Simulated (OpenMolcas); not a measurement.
# Pt⁶⁺ among point charges: CASSCF and CASPT2 levels and susceptibility, part 2 of 2

Aim: the splitting of the states of Pt⁶⁺ in the field of 5 point charges, its lowest levels with spin-orbit coupling and its magnetic susceptibility.

OpenMolcas 26.06; ANO-RCC-VDZP, DKH2, active space 4 electrons in 5 orbitals (5d), orbitals: per spin and parity. Surroundings: 5 point charges of -2 e arranged as a square pyramid (C4v), 2.12 Å from the ion, with the axial distance 2.226 Å. Earlier steps stand in the parts before.

### 7 CASPT2: IPEA 0.25, imaginary shift 0.1 (closed shells correlated: 4f 5s 5p)

Contents of a.inp:

```
>>> COPY JOB001 $Project.JobIph
&CASPT2
Multistate=5 1 2 3 4 5
NoMult
Frozen=23
IPEA=0.25
Imaginary=0.1
MaxIter=60
WThr=0.0 0.3 0.05
PrWF=0.5
NoMix
>>> COPY JOB002 $Project.JobIph
&CASPT2
Multistate=45 1 2 3 4 5 6 7 8 9 10 11 12 13 14 15 16 17 18 19 20 21 22
23 24 25 26 27 28 29 30 31 32 33 34 35 36 37 38 39 40 41 42 43 44 45
NoMult
Frozen=23
IPEA=0.25
Imaginary=0.1
MaxIter=60
WThr=0.0 0.3 0.05
PrWF=0.5
NoMix
>>> COPY JOB003 $Project.JobIph
&CASPT2
Multistate=50 1 2 3 4 5 6 7 8 9 10 11 12 13 14 15 16 17 18 19 20 21 22
23 24 25 26 27 28 29 30 31 32 33 34 35 36 37 38 39 40 41 42 43 44 45 46
47 48 49 50
NoMult
Frozen=23
IPEA=0.25
Imaginary=0.1
MaxIter=60
WThr=0.0 0.3 0.05
PrWF=0.5
NoMix
```

The program printed:

```text
Orbital specifications:
      -----------------------

      Symmetry species                           1
                                                 a
      Frozen orbitals                           23
      Inactive orbitals                         11
      Active orbitals                            5
      Secondary orbitals                        20
      Deleted orbitals                           0
      Number of basis functions                 59
Type of calculation                        SS-CASPT2
      Fock operator                              state-specific
      IPEA shift                                 0.25
      Real shift                                 0.00
      Imaginary shift                            0.10
      The input orbitals will be transformed to quasi-canonical
Reference energy:      -18402.3914091454
      E2 (Non-variational):      -0.2056592367
      Shift correction:          -0.0000593667
      E2 (Variational):          -0.2057186035
      Total energy:          -18402.5971277489
      Residual norm:              0.0000007179
      Reference weight:           0.96770
      Contributions to the CASPT2 correlation energy
      Active & Virtual Only:         -0.0206530102
      One Inactive Excited:          -0.0885893858
      Two Inactive Excited:          -0.0964168408
Reference energy:      -18402.3708240108
      E2 (Non-variational):      -0.2051882309
      Shift correction:          -0.0000590843
      E2 (Variational):          -0.2052473153
      Total energy:          -18402.5760713261
      Residual norm:              0.0000007288
      Reference weight:           0.96780
      Contributions to the CASPT2 correlation energy
      Active & Virtual Only:         -0.0204805142
      One Inactive Excited:          -0.0883901740
      Two Inactive Excited:          -0.0963175427
::    CASPT2 Root  1     Total energy: -18402.59712775
::    CASPT2 Root  2     Total energy: -18402.57607133
::    CASPT2 Root  3     Total energy: -18402.54842276
::    CASPT2 Root  4     Total energy: -18402.54847894
::    CASPT2 Root  5     Total energy: -18402.54847894
Orbital specifications:
      -----------------------

      Symmetry species                           1
                                                 a
      Frozen orbitals                           23
      Inactive orbitals                         11
      Active orbitals                            5
      Secondary orbitals                        20
      Deleted orbitals                           0
      Number of basis functions                 59
Type of calculation                        SS-CASPT2
      Fock operator                              state-specific
      IPEA shift                                 0.25
      Real shift                                 0.00
      Imaginary shift                            0.10
      The input orbitals will be transformed to quasi-canonical
Reference energy:      -18402.2898276971
      E2 (Non-variational):      -0.2089606807
      Shift correction:          -0.0000652135
      E2 (Variational):          -0.2090258943
      Total energy:          -18402.4988535913
      Residual norm:              0.0000003741
      Reference weight:           0.96672
      Contributions to the CASPT2 correlation energy
      Active & Virtual Only:         -0.0214721517
      One Inactive Excited:          -0.0915468617
      Two Inactive Excited:          -0.0959416673
Reference energy:      -18402.2898276971
      E2 (Non-variational):      -0.2089606838
      Shift correction:          -0.0000652136
      E2 (Variational):          -0.2090258973
      Total energy:          -18402.4988535944
      Residual norm:              0.0000003741
      Reference weight:           0.96672
      Contributions to the CASPT2 correlation energy
      Active & Virtual Only:         -0.0214721543
      One Inactive Excited:          -0.0915468622
      Two Inactive Excited:          -0.0959416673
::    CASPT2 Root  1     Total energy: -18402.49885359
::    CASPT2 Root  2     Total energy: -18402.49885359
::    CASPT2 Root  3     Total energy: -18402.49788812
::    CASPT2 Root  4     Total energy: -18402.49633801
::    CASPT2 Root  5     Total energy: -18402.48987583
::    CASPT2 Root  6     Total energy: -18402.48447375
::    CASPT2 Root  7     Total energy: -18402.48447376
::    CASPT2 Root  8     Total energy: -18402.47708476
::    CASPT2 Root  9     Total energy: -18402.47811440
::    CASPT2 Root 10     Total energy: -18402.48219123
::    CASPT2 Root 11     Total energy: -18402.47954534
::    CASPT2 Root 12     Total energy: -18402.47954534
::    CASPT2 Root 13     Total energy: -18402.47735304
::    CASPT2 Root 14     Total energy: -18402.47242369
::    CASPT2 Root 15     Total energy: -18402.47242369
::    CASPT2 Root 16     Total energy: -18402.47308187
::    CASPT2 Root 17     Total energy: -18402.46271467
::    CASPT2 Root 18     Total energy: -18402.46271466
::    CASPT2 Root 19     Total energy: -18402.46300292
::    CASPT2 Root 20     Total energy: -18402.45866373
::    CASPT2 Root 21     Total energy: -18402.45866373
::    CASPT2 Root 22     Total energy: -18402.45591256
::    CASPT2 Root 23     Total energy: -18402.45345089
::    CASPT2 Root 24     Total energy: -18402.45031935
::    CASPT2 Root 25     Total energy: -18402.44748608
::    CASPT2 Root 26     Total energy: -18402.44748607
::    CASPT2 Root 27     Total energy: -18402.44572970
::    CASPT2 Root 28     Total energy: -18402.43735248
::    CASPT2 Root 29     Total energy: -18402.43399854
::    CASPT2 Root 30     Total energy: -18402.43399853
Orbital specifications:
      -----------------------

      Symmetry species                           1
                                                 a
      Frozen orbitals                           23
      Inactive orbitals                         11
      Active orbitals                            5
      Secondary orbitals                        20
      Deleted orbitals                           0
      Number of basis functions                 59
Type of calculation                        SS-CASPT2
      Fock operator                              state-specific
      IPEA shift                                 0.25
      Real shift                                 0.00
      Imaginary shift                            0.10
      The input orbitals will be transformed to quasi-canonical
Reference energy:      -18402.2476587925
      E2 (Non-variational):      -0.2094382812
      Shift correction:          -0.0000634448
      E2 (Variational):          -0.2095017260
      Total energy:          -18402.4571605185
      Residual norm:              0.0000002329
      Reference weight:           0.96667
      Contributions to the CASPT2 correlation energy
      Active & Virtual Only:         -0.0201492908
      One Inactive Excited:          -0.0956156820
      Two Inactive Excited:          -0.0936733084
Reference energy:      -18402.2457990412
      E2 (Non-variational):      -0.2100700726
      Shift correction:          -0.0000637193
      E2 (Variational):          -0.2101337918
      Total energy:          -18402.4559328331
      Residual norm:              0.0000002430
      Reference weight:           0.96651
      Contributions to the CASPT2 correlation energy
      Active & Virtual Only:         -0.0201044785
      One Inactive Excited:          -0.0962078571
      Two Inactive Excited:          -0.0937577370
::    CASPT2 Root  1     Total energy: -18402.45716052
::    CASPT2 Root  2     Total energy: -18402.45593283
::    CASPT2 Root  3     Total energy: -18402.45593283
::    CASPT2 Root  4     Total energy: -18402.45383096
::    CASPT2 Root  5     Total energy: -18402.44780178
::    CASPT2 Root  6     Total energy: -18402.44221597
::    CASPT2 Root  7     Total energy: -18402.44221597
::    CASPT2 Root  8     Total energy: -18402.44316442
::    CASPT2 Root  9     Total energy: -18402.43515582
::    CASPT2 Root 10     Total energy: -18402.43864133
::    CASPT2 Root 11     Total energy: -18402.43364256
::    CASPT2 Root 12     Total energy: -18402.43364255
::    CASPT2 Root 13     Total energy: -18402.43583792
::    CASPT2 Root 14     Total energy: -18402.42223424
::    CASPT2 Root 15     Total energy: -18402.41826706
::    CASPT2 Root 16     Total energy: -18402.42251981
::    CASPT2 Root 17     Total energy: -18402.41509737
::    CASPT2 Root 18     Total energy: -18402.41509737
::    CASPT2 Root 19     Total energy: -18402.41344826
::    CASPT2 Root 20     Total energy: -18402.40771878
::    CASPT2 Root 21     Total energy: -18402.41225940
::    CASPT2 Root 22     Total energy: -18402.41225941
::    CASPT2 Root 23     Total energy: -18402.39795089
::    CASPT2 Root 24     Total energy: -18402.39551229
::    CASPT2 Root 25     Total energy: -18402.39551229
::    CASPT2 Root 26     Total energy: -18402.38909335
::    CASPT2 Root 27     Total energy: -18402.39154788
::    CASPT2 Root 28     Total energy: -18402.39368037
::    CASPT2 Root 29     Total energy: -18402.39499297
::    CASPT2 Root 30     Total energy: -18402.38286727
```

Time for this run: 24 s (1 thread of Arm Neoverse V1, shared host).

SS-CASPT2: lowest energy less the reference's lowest, -0.2057 hartree; reference weights 0.960 to 0.968.

States without spin-orbit coupling:

```csv
state,degeneracy,E (cm-1),free-ion L (%)
quintet,1,0,D (100)
quintet,1,4621,D (100)
quintet,2,10677,D (100)
quintet,1,10690,D (100)
triplet,2,21569,H (69)
triplet,1,21781,H (76)
triplet,1,22121,H (72)
triplet,1,23539,H (61)
triplet,2,24725,H (57)
triplet,1,25226,F (64)
triplet,2,25806,P (41)
triplet,1,26120,H (65)
triplet,1,26288,P (77)
triplet,1,26346,H (85)
triplet,1,27225,F (83)
triplet,2,27369,H (43)
triplet,1,29437,G (71)
triplet,2,29500,F (43)
triplet,2,30389,H (38)
singlet,1,30719,I (90)
singlet,2,30989,I (88)
triplet,1,30993,F (49)
singlet,1,31450,I (89)
triplet,1,31533,G (55)
```

With spin-orbit coupling:

```csv
E (cm-1),Degeneracy,2S+1,g
0,1,5,
5300,1,5,
8430,2,5,0.00 0.00 0.59
11620,1,5,
14230,1,5,
14940,2,5,0.00 0.00 2.21
15200,1,5,
16730,2,5,0.00 0.00 5.77
19050,1,5,
19050,1,5,
20120,1,5,
20450,1,5,
21140,2,5,0.00 0.00 3.02
21370,1,5,
22460,1,3,
22800,2,3,0.00 0.00 2.07
22850,1,5,
23650,1,5,
23900,2,5,0.00 0.00 7.29
27910,1,5,
29060,2,3,0.00 0.00 5.65
29680,1,3,
30080,1,3,
30550,2,3,0.00 0.00 1.23
```

Powder χT (cm³ K/mol): 0.00 at 2 K, 0.00 at 5 K, 0.00 at 10 K, 0.00 at 20 K, 0.01 at 50 K, 0.01 at 100 K, 0.02 at 150 K, 0.03 at 200 K, 0.03 at 250 K, 0.04 at 300 K.

### 8 The methods side by side

A. CASSCF
B. SS-CASPT2, IPEA 0.25, imaginary shift 0.1 (closed shells correlated: 4f 5s 5p)

```
method  ground state  first state of that spin (cm-1)  first gap with spin-orbit (cm-1)  χT at 300 K
     A       quintet                     quintet 4518                            4837.4         0.05
     B       quintet                     quintet 4621                            5299.2         0.04
```

### 9 Results

This closing draws on all 2 parts.

| quantity | value |
| --- | --- |
| method | SS-CASPT2, IPEA 0.25, imaginary shift 0.1 (closed shells correlated: 4f 5s 5p) |
| spin-free ground state | quintet, 1-fold in its orbital part |
| first state of the same spin within the active space | quintet at 4620 cm⁻¹ |
| lowest level | 1-fold |
| next level | 5299.2 cm⁻¹ |
| χT at 300 K | 0.04 cm³ K/mol |
| effective moment at 300 K | 0.58 μB |

Cost by method:

```
                                                 method  time of its own steps  time with the reference
                                              A. CASSCF                   38 s                     38 s
B. SS-CASPT2, IPEA 0.25, imaginary shift 0.1, +4f 5s 5p                   24 s                     63 s
```

Times are of one thread on a shared host.

**Reading.** The spin-free ground state (quintet) comes to 100 % from free-ion D terms and keeps the highest spin of the shell. χT at 300 K is 0.04, against 3.01 cm³ K/mol for the spin alone, so spin-orbit coupling lowers it. An active space of the d shell alone favours high spin; real ions in strong fields can be low spin. The field of point charges can differ much from that of real complexes. With metal d orbitals alone active, the gaps between spin states are rough; where two lie within a few thousand cm-1, their order is open. Point charges carry no covalency, so the field is a model and not that of real ligands.
